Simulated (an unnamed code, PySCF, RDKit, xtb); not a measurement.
# Which structure has the formula CH7MgNSi?, part 2 of 2

Given the formula CH7MgNSi and nothing else, which arrangement of the atoms is the most stable in the gas at 298.15 K, and what are its properties?

xtb, the unnamed code and PySCF; isolated molecules. The steps go on from the part before.

**11. c518ar at MP2/def2-TZVPP**

input.yaml

```yaml
crystal:
  periodic: [false, false, false]
  atoms:
    - {symbol: C, position_ang: [-2.648349, -1.233787, 0.419583]}
    - {symbol: Mg, position_ang: [0.666836, 1.738002, -0.474425]}
    - {symbol: N, position_ang: [-0.951623, 1.297606, 0.466604]}
    - {symbol: Si, position_ang: [-1.167170, -0.291381, 1.084514]}
    - {symbol: H, position_ang: [-2.611486, -1.307111, -0.674415]}
    - {symbol: H, position_ang: [-3.586097, -0.731226, 0.691990]}
    - {symbol: H, position_ang: [-2.683383, -2.250509, 0.833363]}
    - {symbol: H, position_ang: [0.087243, -1.016026, 0.656924]}
    - {symbol: H, position_ang: [-1.226493, -0.381888, 2.583208]}
    - {symbol: H, position_ang: [-1.704805, 1.946775, 0.682166]}
    - {symbol: H, position_ang: [2.079410, 2.159361, -1.324819]}
basis:
  gaussian:
    orbitals: def2-TZVPP
correlation:
  method: mp2
  frozen_orbitals: {Si: 5, "N": 1, Mg: 1, C: 1, H: 0}
```

The run is started by

```console
dft run input.yaml --threads 2 --pin off --max-ram 4350MiB --events-out events.jsonl --progress --plain --runs-dir runs
```

Log (excerpt; [...] marks lines left out):

```text
Warning: RAYON_NUM_THREADS=2 ignored (pool sized by the plan → 2); use --threads N
Functional definition: HF
  name "HF"
[...]
1422 factors; integrals over basis functions are off by at most 1.3e-3 eV
[...]
mean field -15919.39243151 eV, -585.0268813064 hartree, gradient 1.2e-6 eV, S^2 0.000000; 0 other end points of the search recorded, 0 dependent functions left out
8 core orbitals not correlated: weight in the atoms' cores, before any rotation towards them, 1.000 or more for the frozen orbitals, at most 0.000 for the correlated occupied ones
reference -15919.39243151 eV, -585.0268813064 hartree; 15, 15 occupied and 211, 211 virtual orbitals, 1422 factors
second order -19.82236602 eV of doubles, -0.00000000 eV of singles
Total energy: -15939.21479753 eV, -585.7553398216 hartree
```

It took 4.8 s on 2 threads of Arm Neoverse V1, shared host.

**12. c518a at CCSD(T)/def2-SVP**

input.yaml

```yaml
crystal:
  periodic: [false, false, false]
  atoms:
    - {symbol: C, position_ang: [-1.995243, -1.110110, 0.000099]}
    - {symbol: Mg, position_ang: [-0.372543, 1.667333, -0.795960]}
    - {symbol: N, position_ang: [-0.470688, 1.119493, 1.046389]}
    - {symbol: Si, position_ang: [-1.289072, -0.303424, 1.553870]}
    - {symbol: H, position_ang: [-1.208885, -1.397550, -0.713422]}
    - {symbol: H, position_ang: [-2.718233, -0.459911, -0.514295]}
    - {symbol: H, position_ang: [-2.533828, -2.031705, 0.257073]}
    - {symbol: H, position_ang: [-0.410883, -1.319402, 2.227486]}
    - {symbol: H, position_ang: [-2.435596, -0.059975, 2.493768]}
    - {symbol: H, position_ang: [-0.043303, 1.645925, 1.805633]}
    - {symbol: H, position_ang: [-0.267641, 2.179141, -2.415950]}
basis:
  gaussian:
    orbitals: def2-SVP
correlation:
  method: ccsd_t
  frozen_orbitals: {Si: 5, "N": 1, Mg: 1, C: 1, H: 0}
```

The run is started by

```console
dft run input.yaml --threads 2 --pin off --max-ram 4350MiB --events-out events.jsonl --progress --plain --runs-dir runs
```

Log (excerpt; [...] marks lines left out):

```text
Warning: RAYON_NUM_THREADS=2 ignored (pool sized by the plan → 2); use --threads N
[... 2 set-up lines as earlier in the session ...]
[...]
965 factors; integrals over basis functions are off by at most 1.1e-3 eV
[...]
mean field -15911.52151610 eV, -584.7376305002 hartree, gradient 8.7e-7 eV, S^2 0.000000; 0 other end points of the search recorded, 0 dependent functions left out
8 core orbitals not correlated: weight in the atoms' cores, before any rotation towards them, 1.000 or more for the frozen orbitals, at most 0.000 for the correlated occupied ones
reference -15911.52151610 eV, -584.7376305002 hartree; 15, 15 occupied and 76, 76 virtual orbitals, 965 factors
second order -12.57583204 eV of doubles, -0.00000000 eV of singles
cycle   1  -13.41126671 eV  change   -8.4e-1 eV  update   8.9e-2
[...]
cycle   9  -13.90754643 eV  change    1.3e-6 eV  update   1.8e-5
perturbative correction -0.37379541 eV, -0.0137367280 hartree
Total energy: -15925.80285794 eV, -585.2624601325 hartree
```

Run time: 7.5 s. Hardware: 2 threads of Arm Neoverse V1, shared host.

**13. Putting it together**

Energies in kcal/mol from c518ar; G adds the thermal terms to the CCSD(T)/def2-SVP + MP2/def2-TZVPP - MP2/def2-SVP energy. The columns left of the relaxed level are at the tight-binding geometries, except for labels with r, relaxed at the screening level.

```tsv
label	SMILES	spin	r2SCAN-D4/def2-SVP	PBE0-D3(BJ)/pcseg-1	HF/def2-SVP	MP2/def2-SVP	CCSD(T)/def2-SVP + MP2/def2-TZVPP - MP2/def2-SVP	G	share at equilibrium	T1
c518ar	C[SiH2][NH][MgH]	singlet	0.0	0.0	0.0	0.0	0.0	0.0	81.4 %	0.011
c518a	C[SiH2][NH][MgH]	singlet	7.4	0.4	0.6	0.3	0.5	0.9	18.6 %	0.010
c689a	[CH2]1[MgH][NH2][SiH2]1 ‡	singlet	9.3	5.1	10.0	6.9	7.7	9.0	< 0.1 %	0.010
```

‡ marks the bonded skeleton alone, with all bonds drawn single: no Lewis structure was assigned that passes a check against the bond lengths.

Lowest found: c518ar, `C[SiH2][NH][MgH]`, a singlet of point group C1. Bond lengths: Mg2–N3 1.923 Å, C1–Si4 1.877 Å, N3–Si4 1.718 Å, C1–H5 1.097 Å, C1–H6 1.098 Å, C1–H7 1.098 Å, Si4–H8 1.510 Å, Si4–H9 1.503 Å, N3–H10 1.017 Å, Mg2–H11 1.702 Å. Some angles: Mg2–N3–Si4 119.6°, C1–Si4–N3 115.8°, Mg2–N3–H10 125.5°, Si4–N3–H10 114.9°, N3–Mg2–H11 178.6°, C1–Si4–H8 108.3°, C1–Si4–H9 107.0°, N3–Si4–H8 103.7°, N3–Si4–H9 114.8°, Si4–C1–H5 111.1°.

```xyz
11

C    -2.6483   -1.2338    0.4196
Mg    0.6668    1.7380   -0.4744
N    -0.9516    1.2976    0.4666
Si   -1.1672   -0.2914    1.0845
H    -2.6115   -1.3071   -0.6744
H    -3.5861   -0.7312    0.6920
H    -2.6834   -2.2505    0.8334
H     0.0872   -1.0160    0.6569
H    -1.2265   -0.3819    2.5832
H    -1.7048    1.9468    0.6822
H     2.0794    2.1594   -1.3248
```

**14. Density, orbitals and dipole (PBE0/def2-TZVPD)**

input.yaml

```yaml
crystal:
  periodic: [false, false, false]
  atoms:
    - {symbol: C, position_ang: [-2.648349, -1.233787, 0.419583]}
    - {symbol: Mg, position_ang: [0.666836, 1.738002, -0.474425]}
    - {symbol: N, position_ang: [-0.951623, 1.297606, 0.466604]}
    - {symbol: Si, position_ang: [-1.167170, -0.291381, 1.084514]}
    - {symbol: H, position_ang: [-2.611486, -1.307111, -0.674415]}
    - {symbol: H, position_ang: [-3.586097, -0.731226, 0.691990]}
    - {symbol: H, position_ang: [-2.683383, -2.250509, 0.833363]}
    - {symbol: H, position_ang: [0.087243, -1.016026, 0.656924]}
    - {symbol: H, position_ang: [-1.226493, -0.381888, 2.583208]}
    - {symbol: H, position_ang: [-1.704805, 1.946775, 0.682166]}
    - {symbol: H, position_ang: [2.079410, 2.159361, -1.324819]}
basis:
  gaussian: {orbitals: def2-TZVPD}
hamiltonian: {xc: {name: PBE0}}
output: {forces: true, orbitals: {seedname: orbitals}}
```

The run is started by

```console
dft run input.yaml --threads 2 --pin off --max-ram 4350MiB --events-out events.jsonl --progress --plain --runs-dir runs
```

Log (excerpt; [...] marks lines left out):

```text
Warning: RAYON_NUM_THREADS=2 ignored (pool sized by the plan → 2); use --threads N
[... 2 set-up lines as earlier in the session ...]
[...]
1314 factors; their error is unknown
[...]
mean field -15956.18648007 eV, -586.3790376509 hartree, gradient 2.0e-5 eV, S^2 0.000000; 0 other end points of the search recorded, 0 dependent functions left out
[...]
reference -15956.18653273 eV, -586.3790395861 hartree; 23, 23 occupied and 192, 192 virtual orbitals, 1314 factors
[...]
Atom 6 at    -2.683383    -2.250509     0.833363 Å, force     0.011986     0.136381    -0.049513 eV/Å
Atom 7 at     0.087243    -1.016026     0.656924 Å, force    -0.049448     0.043497     0.033442 eV/Å
Atom 8 at    -1.226493    -0.381888     2.583208 Å, force     0.004103     0.032029    -0.092685 eV/Å
Atom 9 at    -1.704805     1.946775     0.682166 Å, force     0.228388    -0.122706    -0.083346 eV/Å
Atom 10 at     2.079410     2.159361    -1.324819 Å, force    -0.054439    -0.014803     0.031488 eV/Å
Dipole moment:    -0.181617     0.201938    -0.071721 e Å
```

It took 7.2 s on 2 threads of Arm Neoverse V1, shared host; peak memory 0.57 GiB.

**15. Frequencies after a tight-binding relaxation (GFN2-xTB)**

start.xyz

```xyz
11
c518ar
C     -2.648349    -1.233787     0.419583
Mg     0.666836     1.738002    -0.474425
N     -0.951623     1.297606     0.466604
Si    -1.167170    -0.291381     1.084514
H     -2.611486    -1.307111    -0.674415
H     -3.586097    -0.731226     0.691990
H     -2.683383    -2.250509     0.833363
H      0.087243    -1.016026     0.656924
H     -1.226493    -0.381888     2.583208
H     -1.704805     1.946775     0.682166
H      2.079410     2.159361    -1.324819
```

The run is started by

```console
xtb start.xyz --gfn 2 --ohess tight
```

Log (excerpt; [...] marks lines left out):

```text
[...]
         ::                     SUMMARY                     ::
         :::::::::::::::::::::::::::::::::::::::::::::::::::::
         :: total energy             -10.916283241433 Eh    ::
         :: gradient norm              0.000079100532 Eh/a0 ::
         :: HOMO-LUMO gap              3.129631840452 eV    ::
         ::.................................................::
         :: SCC energy               -11.040789602546 Eh    ::
         :: -> isotropic ES            0.070214324788 Eh    ::
         :: -> anisotropic ES          0.010473368039 Eh    ::
         :: -> anisotropic XC         -0.002177305872 Eh    ::
         :: -> dispersion             -0.006750907352 Eh    ::
         :: repulsion energy           0.124506361114 Eh    ::
         :: add. restraining           0.000000000000 Eh    ::
         :: total charge               0.000000000000 e     ::
         :::::::::::::::::::::::::::::::::::::::::::::::::::::
[...]
          | TOTAL ENERGY              -10.916283241433 Eh   |
          | TOTAL ENTHALPY            -10.837096289853 Eh   |
          | TOTAL FREE ENERGY         -10.877148100238 Eh   |
          | GRADIENT NORM               0.000079095707 Eh/α |
[...]
```

**16. Electronic excitations (TD-CAM-B3LYP/def2-SVPD)**

An in-house driver calls PySCF's response routines at TD-CAM-B3LYP/def2-SVPD; it has no typed input.

Log:

```text
coarse grid: 9736 points
cycle   1  E = -586.2526443972  dE =  1.151e-02  |g| = 5.828e-01  |ddm| = 3.801e+00
cycle   2  E = -586.1939305573  dE =  5.871e-02  |g| = 7.815e-01  |ddm| = 1.415e+00
cycle   3  E = -586.3370481778  dE = -1.431e-01  |g| = 6.692e-02  |ddm| = 7.693e-01
cycle   4  E = -586.3380805918  dE = -1.032e-03  |g| = 3.190e-02  |ddm| = 1.287e-01
cycle   5  E = -586.3383628250  dE = -2.822e-04  |g| = 3.499e-03  |ddm| = 4.802e-02
cycle   6  E = -586.3383680979  dE = -5.273e-06  |g| = 7.342e-04  |ddm| = 1.048e-02
final grid: 83264 points
cycle   7  E = -586.4057125391  dE = -1.183e-05  |g| = 2.717e-03  |ddm| = 3.259e-02
cycle   8  E = -586.4057122768  dE =  2.622e-07  |g| = 3.048e-03  |ddm| = 6.928e-03
cycle   9  E = -586.4057144200  dE = -2.143e-06  |g| = 3.631e-04  |ddm| = 2.880e-03
cycle  10  E = -586.4057144486  dE = -2.863e-08  |g| = 1.198e-04  |ddm| = 4.742e-04
cycle  11  E = -586.4057144527  dE = -4.119e-09  |g| = 1.291e-05  |ddm| = 2.717e-04
cycle  12  E = -586.4057144528  dE = -8.390e-11  |g| = 4.056e-06  |ddm| = 4.896e-05
converged SCF energy = -586.4057144528

Static polarisability (au): isotropic 75.313, principal 66.441 69.600 89.900

Singlet excitations
state   eV       nm        f      main configurations
  1   5.0574    245.2   0.03763   H->L 0.75, H->L+1 0.19
  2   5.5359    224.0   0.00126   H->L+1 0.67, H->L 0.19
  3   5.8961    210.3   0.02838   H->L+2 0.86
  4   6.4208    193.1   0.10225   H-1->L+1 0.49, H-1->L 0.40
  5   6.5689    188.7   0.12349   H-1->L+2 0.84
  6   6.7650    183.3   0.33530   H-1->L 0.35, H-1->L+1 0.31, H-2->L+1 0.09
  7   6.8361    181.4   0.00104   H->L+3 0.36, H->L+5 0.26, H->L+4 0.16
  8   7.1783    172.7   0.02584   H->L+4 0.63, H->L+5 0.11

Triplet excitations (Tamm-Dancoff, eV): 4.7407 5.3049 5.4076
```

The roots found:

```tsv
excited state	energy (eV)	strength
1	5.057	0.0376
2	5.536	0.0013
3	5.896	0.0284
4	6.421	0.1022
5	6.569	0.1235
6	6.765	0.3353
7	6.836	0.0010
8	7.178	0.0258
```

**17. NMR shieldings (GIAO PBE0/pcSseg-1)**

An in-house driver calls PySCF's response routines at GIAO PBE0/pcSseg-1; it has no typed input.

Log:

```text
coarse grid: 9736 points
cycle   1  E = -586.1762867598  dE =  1.107e-02  |g| = 6.331e-01  |ddm| = 2.982e+00
cycle   2  E = -586.0251373342  dE =  1.511e-01  |g| = 1.003e+00  |ddm| = 1.482e+00
cycle   3  E = -586.2674972541  dE = -2.424e-01  |g| = 1.160e-01  |ddm| = 1.070e+00
cycle   4  E = -586.2706813095  dE = -3.184e-03  |g| = 3.731e-02  |ddm| = 1.300e-01
cycle   5  E = -586.2710285258  dE = -3.472e-04  |g| = 6.291e-03  |ddm| = 3.751e-02
cycle   6  E = -586.2710408195  dE = -1.229e-05  |g| = 6.175e-04  |ddm| = 8.024e-03
cycle   7  E = -586.2710409093  dE = -8.983e-08  |g| = 1.358e-04  |ddm| = 8.730e-04
final grid: 83264 points
cycle   8  E = -586.2927712461  dE = -1.155e-05  |g| = 6.958e-03  |ddm| = 1.273e-02
cycle   9  E = -586.2927603951  dE =  1.085e-05  |g| = 9.808e-03  |ddm| = 1.302e-02
cycle  10  E = -586.2927816252  dE = -2.123e-05  |g| = 1.138e-03  |ddm| = 8.122e-03
cycle  11  E = -586.2927818994  dE = -2.743e-07  |g| = 2.349e-04  |ddm| = 1.060e-03
cycle  12  E = -586.2927819119  dE = -1.245e-08  |g| = 3.163e-05  |ddm| = 2.079e-04
cycle  13  E = -586.2927819121  dE = -2.159e-10  |g| = 4.576e-06  |ddm| = 2.882e-05
converged SCF energy = -586.2927819121

GIAO shielding tensors (ppm)
atom      isotropic    diamagn.    paramagn.     s11        s22        s33       span
  0 C      181.472     254.151     -72.679    168.487    184.198    191.731     23.244
  1 Mg     480.062     711.140    -231.078    364.334    384.450    691.402    327.068
  2 N      253.023     325.318     -72.295    230.246    255.860    272.962     42.717
  3 Si     383.965     879.791    -495.826    318.945    385.155    447.796    128.851
  4 H       31.234      31.548      -0.314     27.517     28.960     37.224      9.707
  5 H       31.057      28.620       2.437     27.572     28.931     36.668      9.096
  6 H       31.404      29.122       2.282     27.599     28.024     38.587     10.988
  7 H       26.764      31.214      -4.450     22.941     26.234     31.116      8.175
  8 H       26.233      29.071      -2.838     21.890     25.237     31.572      9.682
  9 H       32.359      32.313       0.046     24.822     29.071     43.185     18.363
 10 H       26.468      27.096      -0.627     23.727     23.801     31.877      8.150
```

Isotropic shieldings, averaged over atoms that the bond graph makes equivalent (absolute, not shifts):

```tsv
atoms	shielding (ppm)
C1	181.5
Mg2	480.1
N3	253.0
Si4	384.0
H5, H6, H7	31.23
H8, H9	26.50
H10	32.36
H11	26.47
```

**18. The cation at the same geometry (PBE0/def2-TZVPD)**

input.yaml

```yaml
crystal:
  periodic: [false, false, false]
  atoms:
    - symbol: C
      position_ang: [-2.648349, -1.233787, 0.419583]
    - symbol: Mg
      position_ang: [0.666836, 1.738002, -0.474425]
    - symbol: "N"
      position_ang: [-0.951623, 1.297606, 0.466604]
    - symbol: Si
      position_ang: [-1.167170, -0.291381, 1.084514]
    - symbol: H
      position_ang: [-2.611486, -1.307111, -0.674415]
    - symbol: H
      position_ang: [-3.586097, -0.731226, 0.691990]
    - symbol: H
      position_ang: [-2.683383, -2.250509, 0.833363]
    - symbol: H
      position_ang: [0.087243, -1.016026, 0.656924]
    - symbol: H
      position_ang: [-1.226493, -0.381888, 2.583208]
    - symbol: H
      position_ang: [-1.704805, 1.946775, 0.682166]
    - symbol: H
      position_ang: [2.079410, 2.159361, -1.324819]
basis:
  gaussian:
    orbitals: def2-TZVPD
total_charge: 1
magnetization:
  spin_polarized: true
  initial_magnetization: 1
hamiltonian:
  xc: pbe0
```

The run is started by

```console
dft run input.yaml --threads 2 --pin off --max-ram 4350MiB --events-out events.jsonl --progress --plain --runs-dir runs
```

Log (excerpt; [...] marks lines left out):

```text
Warning: RAYON_NUM_THREADS=2 ignored (pool sized by the plan → 2); use --threads N
[... 2 set-up lines as earlier in the session ...]
[...]
1314 factors; their error is unknown
[...]
mean field -15947.50406936 eV, -586.0599649426 hartree, gradient 1.4e-5 eV, S^2 0.758404; 3 other end points of the search recorded, 0 dependent functions left out
reference -15947.50411974 eV, -586.0599667939 hartree; 23, 22 occupied and 192, 193 virtual orbitals, 1314 factors
Total energy: -15947.50411974 eV, -586.0599667939 hartree
```

It took 17 s on 2 threads of Arm Neoverse V1, shared host; peak memory 0.7 GiB.

Difference from the parent: 8.68 eV.

**19. The anion at the same geometry (PBE0/def2-TZVPD)**

input.yaml

```yaml
crystal:
  periodic: [false, false, false]
  atoms:
    - {symbol: C, position_ang: [-2.648349, -1.233787, 0.419583]}
    - {symbol: Mg, position_ang: [0.666836, 1.738002, -0.474425]}
    - {symbol: "N", position_ang: [-0.951623, 1.297606, 0.466604]}
    - {symbol: Si, position_ang: [-1.167170, -0.291381, 1.084514]}
    - {symbol: H, position_ang: [-2.611486, -1.307111, -0.674415]}
    - {symbol: H, position_ang: [-3.586097, -0.731226, 0.691990]}
    - {symbol: H, position_ang: [-2.683383, -2.250509, 0.833363]}
    - {symbol: H, position_ang: [0.087243, -1.016026, 0.656924]}
    - {symbol: H, position_ang: [-1.226493, -0.381888, 2.583208]}
    - {symbol: H, position_ang: [-1.704805, 1.946775, 0.682166]}
    - {symbol: H, position_ang: [2.079410, 2.159361, -1.324819]}
basis:
  gaussian:
    orbitals: def2-TZVPD
total_charge: -1
magnetization:
  spin_polarized: true
  initial_magnetization: 1
hamiltonian:
  xc: {name: PBE0}
scf:
  lower_state_search: off
```

The run is started by

```console
dft run input.yaml --threads 2 --pin off --max-ram 4350MiB --events-out events.jsonl --progress --plain --runs-dir runs
```

Log (excerpt; [...] marks lines left out):

```text
Warning: RAYON_NUM_THREADS=2 ignored (pool sized by the plan → 2); use --threads N
[... 2 set-up lines as earlier in the session ...]
[...]
1314 factors; their error is unknown
[...]
mean field -15955.82610884 eV, -586.3657942524 hartree, gradient 8.5e-6 eV, S^2 0.750987; 0 other end points of the search recorded, 0 dependent functions left out
reference -15955.82616296 eV, -586.3657962414 hartree; 24, 23 occupied and 191, 192 virtual orbitals, 1314 factors
Total energy: -15955.82616296 eV, -586.3657962414 hartree
Checks for a lower state left out: stability, starts, cluster_reference, orbital_swaps, neighbouring_geometries, increment
```

It took 11 s on 2 threads of Arm Neoverse V1, shared host; peak memory 0.64 GiB.

Parent less the species with the added electron: -0.36 eV. The extra electron isn't bound at this geometry, so the number measures the basis, not the molecule.

**20. The triplet at the same geometry (PBE0/def2-TZVPD)**

input.yaml: that of step 19 with these lines changed.

```diff
@@ -5,3 +5,3 @@
     - {symbol: Mg, position_ang: [0.666836, 1.738002, -0.474425]}
-    - {symbol: "N", position_ang: [-0.951623, 1.297606, 0.466604]}
+    - {symbol: N, position_ang: [-0.951623, 1.297606, 0.466604]}
     - {symbol: Si, position_ang: [-1.167170, -0.291381, 1.084514]}
@@ -15,11 +15,4 @@
 basis:
-  gaussian:
-    orbitals: def2-TZVPD
-total_charge: -1
-magnetization:
-  spin_polarized: true
-  initial_magnetization: 1
-hamiltonian:
-  xc: {name: PBE0}
-scf:
-  lower_state_search: off
+  gaussian: {orbitals: def2-TZVPD}
+magnetization: {spin_polarized: true, initial_magnetization: 2}
+hamiltonian: {xc: pbe0}
```

The run is started by

```console
dft run input.yaml --threads 2 --pin off --max-ram 4350MiB --events-out events.jsonl --progress --plain --runs-dir runs
```

Log (excerpt; [...] marks lines left out):

```text
Warning: RAYON_NUM_THREADS=2 ignored (pool sized by the plan → 2); use --threads N
[... 2 set-up lines as earlier in the session ...]
[...]
1314 factors; their error is unknown
[...]
mean field -15951.70164877 eV, -586.2142231404 hartree, gradient 1.2e-5 eV, S^2 2.006614; 7 other end points of the search recorded, 0 dependent functions left out
reference -15951.70170910 eV, -586.2142253575 hartree; 24, 22 occupied and 191, 193 virtual orbitals, 1314 factors
Total energy: -15951.70170910 eV, -586.2142253575 hartree
```

Wall time 25 s (2 threads of Arm Neoverse V1, shared host); peak memory 0.7 GiB.

It lies 4.48 eV above the singlet.

**21. Results**

This closing draws on all 2 parts.

| quantity | value |
| --- | --- |
| lowest structure found | C[SiH2][NH][MgH], singlet, C1 |
| next finalist | C[SiH2][NH][MgH], singlet, 0.9 kcal/mol higher in G |
| share at equilibrium, among the finalists | 81.4 % |
| funnel | 128 starts, 95 minima at GFN2-xTB, 20 screening runs, 3 rescued, 6 relaxed, 3 ranked |
| harmonic wavenumbers, lowest and highest (PBE0-D3(BJ)/pcseg-1) | 70 and 3594 cm⁻¹ |
| rotational constants, same geometry | 0.4341, 0.06445, 0.06341 cm⁻¹ |
| dipole moment (PBE0/def2-TZVPD) | 1.35 D |
| HOMO energy (PBE0/def2-TZVPD) | -6.77 eV |
| LUMO energy (PBE0/def2-TZVPD) | -0.73 eV |
| HOMO–LUMO gap (PBE0/def2-TZVPD) | 6.05 eV |
| lowest excitation (TD-CAM-B3LYP/def2-SVPD) | 5.06 eV (f = 0.038) |
| strongest of the states computed, same level | 6.76 eV (f = 0.335) |
| lowest triplet excitation, same level, Tamm-Dancoff | 4.74 eV |
| vertical ionisation energy | 8.68 eV |
| vertical electron affinity | -0.36 eV (unbound: the value depends on the basis) |
| vertical triplet less singlet | +4.48 eV |

`C[SiH2][NH][MgH]` comes out lowest. The next finalist is drawn with the same bonds, or is the same ion pair with the metal elsewhere. At 0.9 kcal/mol the two aren't resolved. r2SCAN-D4/def2-SVP, PBE0-D3(BJ)/pcseg-1, HF/def2-SVP and MP2/def2-SVP already put its bonding pattern lowest among the structures in one piece. 11 minima inside the window were never screened. The search is not exhaustive (a finite list of starts, one conformer a finalist), so a lower isomer can't be ruled out. Patterns outside the rules of the enumeration were met only by chance. Bonds to the alkali or alkaline-earth atom are largely ionic, and its place along soft bends is ill-defined. The lowest isomer need not be the one that is made and kept in a bottle, which depends on barriers.
